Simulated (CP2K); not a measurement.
# CH7FO2Si2 (SMILES C[SiH](O)[SiH](O)F): MNDO

What is the vertical ionisation energy of CH7FO2Si2 at MNDO? 

The results are computed with CP2K 2026.2.

2 further runs of the same task are left out: 2 set aside as unsound or not needed.

### Step 1. The structure to begin with

CH7FO2Si2 has 13 atoms, charge 0, and is taken as a singlet. As SMILES, `C[SiH](O)[SiH](O)F`. Geometry: a rough force-field guess. This is one conformer, not always the lowest.

Bond lengths: C1–Si2 1.844 Å, Si2–O3 1.658 Å, Si2–Si4 2.379 Å, Si4–O5 1.637 Å, Si4–F6 1.620 Å, C1–H7 1.105 Å, C1–H8 1.084 Å, C1–H9 1.123 Å, Si2–H10 1.481 Å, O3–H11 0.964 Å, Si4–H12 1.461 Å, O5–H13 0.977 Å. Some angles: C1–Si2–O3 115.4°, C1–Si2–Si4 108.4°, O3–Si2–Si4 110.2°, Si2–Si4–O5 111.8°, Si2–Si4–F6 107.7°, O5–Si4–F6 107.9°, C1–Si2–H10 111.1°, O3–Si2–H10 103.5°, Si4–Si2–H10 108.0°, Si2–C1–H7 112.3°.

### Step 2. Energy and gradient at MNDO

Input file qs.inp:

```
&FORCE_EVAL
 METHOD QUICKSTEP
 &DFT
  # Quickstep
  &QS
   METHOD MNDO
   EPS_DEFAULT 1.0E-10
   &SE
    &COULOMB
     CUTOFF [angstrom] 50
     RC_RANGE [angstrom] 0
    &END COULOMB
    &EXCHANGE
     CUTOFF [angstrom] 50
     RC_RANGE [angstrom] 0
    &END EXCHANGE
   &END SE
  &END QS
  # no periodic images
  &POISSON
   PERIODIC NONE
   POISSON_SOLVER ANALYTIC
  &END POISSON
  # SCF settings
  &SCF
   SCF_GUESS ATOMIC
   EPS_SCF 1.0E-06
   MAX_SCF 150
   ADDED_MOS 8
   &DIAGONALIZATION
    ALGORITHM STANDARD
   &END DIAGONALIZATION
   &MIXING
    METHOD DIRECT_P_MIXING
    ALPHA 0.4
   &END MIXING
  &END SCF
  # extra output
  &PRINT
   &MOMENTS
    PERIODIC F
    REFERENCE COM
    MAX_MOMENT 1
   &END MOMENTS
   &MO ON
    ENERGIES T
    OCCUPATION_NUMBERS T
    NDIGITS 6
    &EACH
     QS_SCF 0
    &END EACH
    ADD_LAST NUMERIC
   &END MO
   &HIRSHFELD OFF
   &END HIRSHFELD
  &END PRINT
 &END DFT
 # atoms, cell and kinds
 &SUBSYS
  &CELL
   ABC 20.6 21 19.7
   PERIODIC NONE
  &END CELL
  &COORD
   UNIT bohr
   C     -0.4764000    -3.1923143     1.7699175
   Si     1.1474417    -0.2857266     0.7419065
   O      3.4969382    -0.7077024    -1.2882263
   Si    -1.9169382     2.5150365    -0.9851142
   O     -0.5996101     4.9777276    -2.3149145
   F     -3.4600885     0.9913503    -3.1467719
   H     -1.9789212    -2.8073771     3.1679369
   H      0.8843918    -4.5086976     2.5539649
   H     -1.2666834    -4.2443249     0.1058247
   H      2.3763306     0.9994761     2.9022414
   H      4.9765937    -1.5794331    -0.6778448
   H     -3.6513288     3.2828322     1.0208301
   H      0.2513336     4.6320967    -3.9157015
  &END COORD
  &TOPOLOGY
   &CENTER_COORDINATES
   &END CENTER_COORDINATES
  &END TOPOLOGY
 &END SUBSYS
 &PRINT
  &FORCES ON
  &END FORCES
 &END PRINT
&END FORCE_EVAL

&GLOBAL
 PROJECT_NAME qs
 RUN_TYPE ENERGY_FORCE
 PRINT_LEVEL MEDIUM
&END GLOBAL
```

Run with:

```sh
$ OMP_NUM_THREADS=1 cp2k.psmp -i qs.inp > qs.out 2>&1
```

Output:

```text
CP2K| version string:                                       CP2K version 2026.2
[...]
 GLOBAL| Method name                                                        CP2K
[...]
 GLOBAL| Run type                                                   ENERGY_FORCE
[...]
                             - Atoms:                                         13
[...]
                             - Spherical basis functions:                     31
[...]
 Number of electrons:                                                         38
[...]
     1 P_Mix/Diag. 0.40E+00    0.0     0.72532493       -47.9521083912 -4.80E+01
[...]
    18 DIIS/Diag.  0.11E-06    0.0     0.00000035       -56.2626499935 -7.11E-12
  *** SCF run converged in    18 steps ***
  Core-core repulsion energy [eV]:                           3039.66868182410462
  Core Hamiltonian energy [eV]:                             -2533.04125910345329
  Two-electron integral energy [eV]:                        -4075.22397696165535
  Electronic energy [eV]:                                   -4570.65324758428142
  Total energy [eV]:                                        -1530.98456576017611
  Atomic reference energy [eV]:                              1520.55522344277620
  Heat of formation [kcal/mol]:                              -240.50636642092513
[...]
 SE_DIPOLE| Moment [Debye]         -1.06755583       1.07317978      -1.20831676
 SE_DIPOLE| Derivative [a.u.]       0.00000000       0.00000000       0.00000000
 ENERGY| Total FORCE_EVAL ( QS ) energy [hartree]            -56.262649993499153
 FORCES| Atomic forces [hartree/bohr]
 FORCES|   Atom     x               y               z               |f|
 FORCES|      1  7.27841706E-03  1.10863671E-02 -2.48045880E-02   2.81273972E-02
 FORCES|      2 -1.60321230E-02  2.99153678E-02  2.14710960E-02   4.01617500E-02
 FORCES|      3  2.22601226E-02 -2.16902966E-02  1.18060888E-02   3.32470413E-02
 FORCES|      4 -6.86689030E-03 -3.83217653E-02  3.29776259E-02   5.10219138E-02
 FORCES|      5  1.99874215E-02 -7.08121501E-03 -4.97999652E-02   5.41264922E-02
 FORCES|      6  7.04122895E-03  1.69976547E-02  8.90514107E-03   2.04401738E-02
 FORCES|      7  1.67246431E-03 -1.68399501E-03 -3.18633986E-03   3.97312695E-03
 FORCES|      8  9.48129535E-03 -9.73256784E-03  1.28885698E-02   1.87278688E-02
 FORCES|      9 -2.34967173E-03  8.69628720E-03  9.59743348E-03   1.31627162E-02
 FORCES|     10 -1.54137396E-02 -1.66875513E-02 -1.97004056E-02   3.00693152E-02
 FORCES|     11 -2.46993325E-02  1.49799051E-02 -1.32042488E-02   3.17617186E-02
 FORCES|     12  1.50760835E-02 -3.98932611E-03 -2.19627336E-02   2.69363079E-02
 FORCES|     13 -1.74352762E-02  1.75111354E-02  3.50123260E-02   4.28543077E-02
[...]
```

It took 0.91 s on 1 thread of Intel Xeon 6975P-C (Granite Rapids), shared host; peak memory 0.19 GiB.

### Step 3. The doublet cation, same level

Input file job.inp:

```
&GLOBAL
 PROJECT job
 RUN_TYPE ENERGY_FORCE
 PRINT_LEVEL MEDIUM
&END GLOBAL

&FORCE_EVAL
 METHOD Quickstep
 &DFT
  CHARGE 1
  MULTIPLICITY 2
  UKS T
  ! Quickstep
  &QS
   METHOD MNDO
   EPS_DEFAULT 1.0E-10
   &SE
    &COULOMB
     CUTOFF [angstrom] 50
     RC_RANGE [angstrom] 0
    &END COULOMB
    &EXCHANGE
     CUTOFF [angstrom] 50
     RC_RANGE [angstrom] 0
    &END EXCHANGE
   &END SE
  &END QS
  ! isolated system
  &POISSON
   PERIODIC NONE
   POISSON_SOLVER ANALYTIC
  &END POISSON
  &SCF
   SCF_GUESS ATOMIC
   EPS_SCF 1.0E-06
   MAX_SCF 100
   ADDED_MOS 8
   &DIAGONALIZATION
    ALGORITHM STANDARD
   &END DIAGONALIZATION
   &MIXING
    METHOD DIRECT_P_MIXING
    ALPHA 0.4
   &END MIXING
  &END SCF
  ! extra output
  &PRINT
   &MOMENTS
    PERIODIC F
    REFERENCE COM
    MAX_MOMENT 1
   &END MOMENTS
   &MO ON
    ENERGIES T
    OCCUPATION_NUMBERS T
    NDIGITS 6
    &EACH
     QS_SCF 0
    &END EACH
    ADD_LAST NUMERIC
   &END MO
   &HIRSHFELD OFF
   &END HIRSHFELD
  &END PRINT
 &END DFT
 ! atoms, cell and kinds
 &SUBSYS
  ! vacuum box
  &CELL
   ABC 20.6 21 19.7
   PERIODIC NONE
  &END CELL
  &COORD
   UNIT bohr
   C     -0.4764000    -3.1923143     1.7699175
   Si     1.1474417    -0.2857266     0.7419065
   O      3.4969382    -0.7077024    -1.2882263
   Si    -1.9169382     2.5150365    -0.9851142
   O     -0.5996101     4.9777276    -2.3149145
   F     -3.4600885     0.9913503    -3.1467719
   H     -1.9789212    -2.8073771     3.1679369
   H      0.8843918    -4.5086976     2.5539649
   H     -1.2666834    -4.2443249     0.1058247
   H      2.3763306     0.9994761     2.9022414
   H      4.9765937    -1.5794331    -0.6778448
   H     -3.6513288     3.2828322     1.0208301
   H      0.2513336     4.6320967    -3.9157015
  &END COORD
  &TOPOLOGY
   &CENTER_COORDINATES
   &END CENTER_COORDINATES
  &END TOPOLOGY
 &END SUBSYS
 &PRINT
  &FORCES ON
  &END FORCES
 &END PRINT
&END FORCE_EVAL
```

Run with:

```sh
$ OMP_NUM_THREADS=1 cp2k.psmp -i job.inp -o job.out
```

Output:

```text
CP2K| version string:                                       CP2K version 2026.2
[...]
 GLOBAL| Method name                                                        CP2K
[...]
 GLOBAL| Run type                                                   ENERGY_FORCE
[...]
                             - Atoms:                                         13
[...]
                             - Spherical basis functions:                     31
[...]
 Number of electrons:                                                         19
[...]
     1 P_Mix/Diag. 0.40E+00    0.0     0.37566161       -47.4627383411 -4.75E+01
[...]
    22 DIIS/Diag.  0.16E-06    0.0     0.00000066       -55.9289875940 -8.44E-12
  *** SCF run converged in    22 steps ***
  Core-core repulsion energy [eV]:                           3039.66868182410462
  Core Hamiltonian energy [eV]:                             -2507.58337129654637
  Two-electron integral energy [eV]:                        -4107.98092131490830
  Electronic energy [eV]:                                   -4561.57383195400053
  Total energy [eV]:                                        -1521.90515012989590
  Atomic reference energy [eV]:                              1520.55522344277620
  Heat of formation [kcal/mol]:                               -31.13005140431055
[...]
 SE_DIPOLE| Moment [Debye]         -1.21242587       0.47153497      -3.21699252
 SE_DIPOLE| Derivative [a.u.]       0.00000000       0.00000000       0.00000000
 ENERGY| Total FORCE_EVAL ( QS ) energy [hartree]            -55.928987594036855
 FORCES| Atomic forces [hartree/bohr]
 FORCES|   Atom     x               y               z               |f|
 FORCES|      1 -6.15650288E-03  1.55932622E-02 -3.24005803E-02   3.64808163E-02
 FORCES|      2  4.34831211E-02 -1.60116723E-02  3.63035377E-02   5.88651198E-02
 FORCES|      3 -2.77184894E-03 -1.52850141E-02  2.97795365E-02   3.35877299E-02
 FORCES|      4 -5.34857054E-02  1.28557496E-02 -1.89584222E-02   5.81842998E-02
 FORCES|      5  2.06656133E-02 -3.96519062E-02 -3.32005103E-02   5.56921460E-02
 FORCES|      6  2.54802742E-02  1.90922789E-02  2.44129865E-02   4.01217322E-02
 FORCES|      7  1.61519544E-03 -1.98843674E-03 -2.78011903E-03   3.78044955E-03
 FORCES|      8  1.16071571E-02 -7.47843964E-03  1.18832706E-02   1.82171698E-02
 FORCES|      9 -2.53061314E-03  7.02812396E-03  9.97278249E-03   1.24601332E-02
 FORCES|     10 -2.07275466E-02 -4.80630739E-03 -2.38151132E-02   3.19357385E-02
 FORCES|     11 -1.78190705E-02  1.49039014E-02 -1.97885594E-02   3.05161045E-02
 FORCES|     12  1.72163646E-02 -8.94004682E-03 -8.33194168E-03   2.11127663E-02
 FORCES|     13 -1.65764384E-02  2.46885071E-02  2.69231323E-02   4.01142836E-02
[...]
```

Run time: 1.1 s. Hardware: 1 thread of Intel Xeon 6975P-C (Granite Rapids), shared host; peak memory 0.19 GiB.

### Step 4. Summary of results

Level: MNDO.

```
                                                    quantity            value
                             singlet CH7FO2Si2: total energy     -56.26265 Eh
                            singlet CH7FO2Si2: dipole moment           1.94 D
                              singlet CH7FO2Si2: HOMO energy         -9.35 eV
                              singlet CH7FO2Si2: LUMO energy         -0.08 eV
                            singlet CH7FO2Si2: HOMO–LUMO gap          9.27 eV
singlet CH7FO2Si2: heat of formation at this unrelaxed shape  -240.5 kcal/mol
                 singlet CH7FO2Si2: largest force on an atom       2.783 eV/Å
                                doublet cation: total energy     -55.92899 Eh
          doublet cation: HOMO energy (highest over α and β)        -15.26 eV
           doublet cation: LUMO energy (lowest over α and β)         -8.79 eV
   doublet cation: heat of formation at this unrelaxed shape   -31.1 kcal/mol
                    doublet cation: largest force on an atom       3.027 eV/Å
          vertical ionisation energy (to the doublet cation)         9.079 eV
```

What this shows: The vertical ionisation energy comes to 9.08 eV (876 kJ/mol). The largest force (singlet CH7FO2Si2) is 2.78 eV/Å: the shape isn't a stationary point for this species at this level.
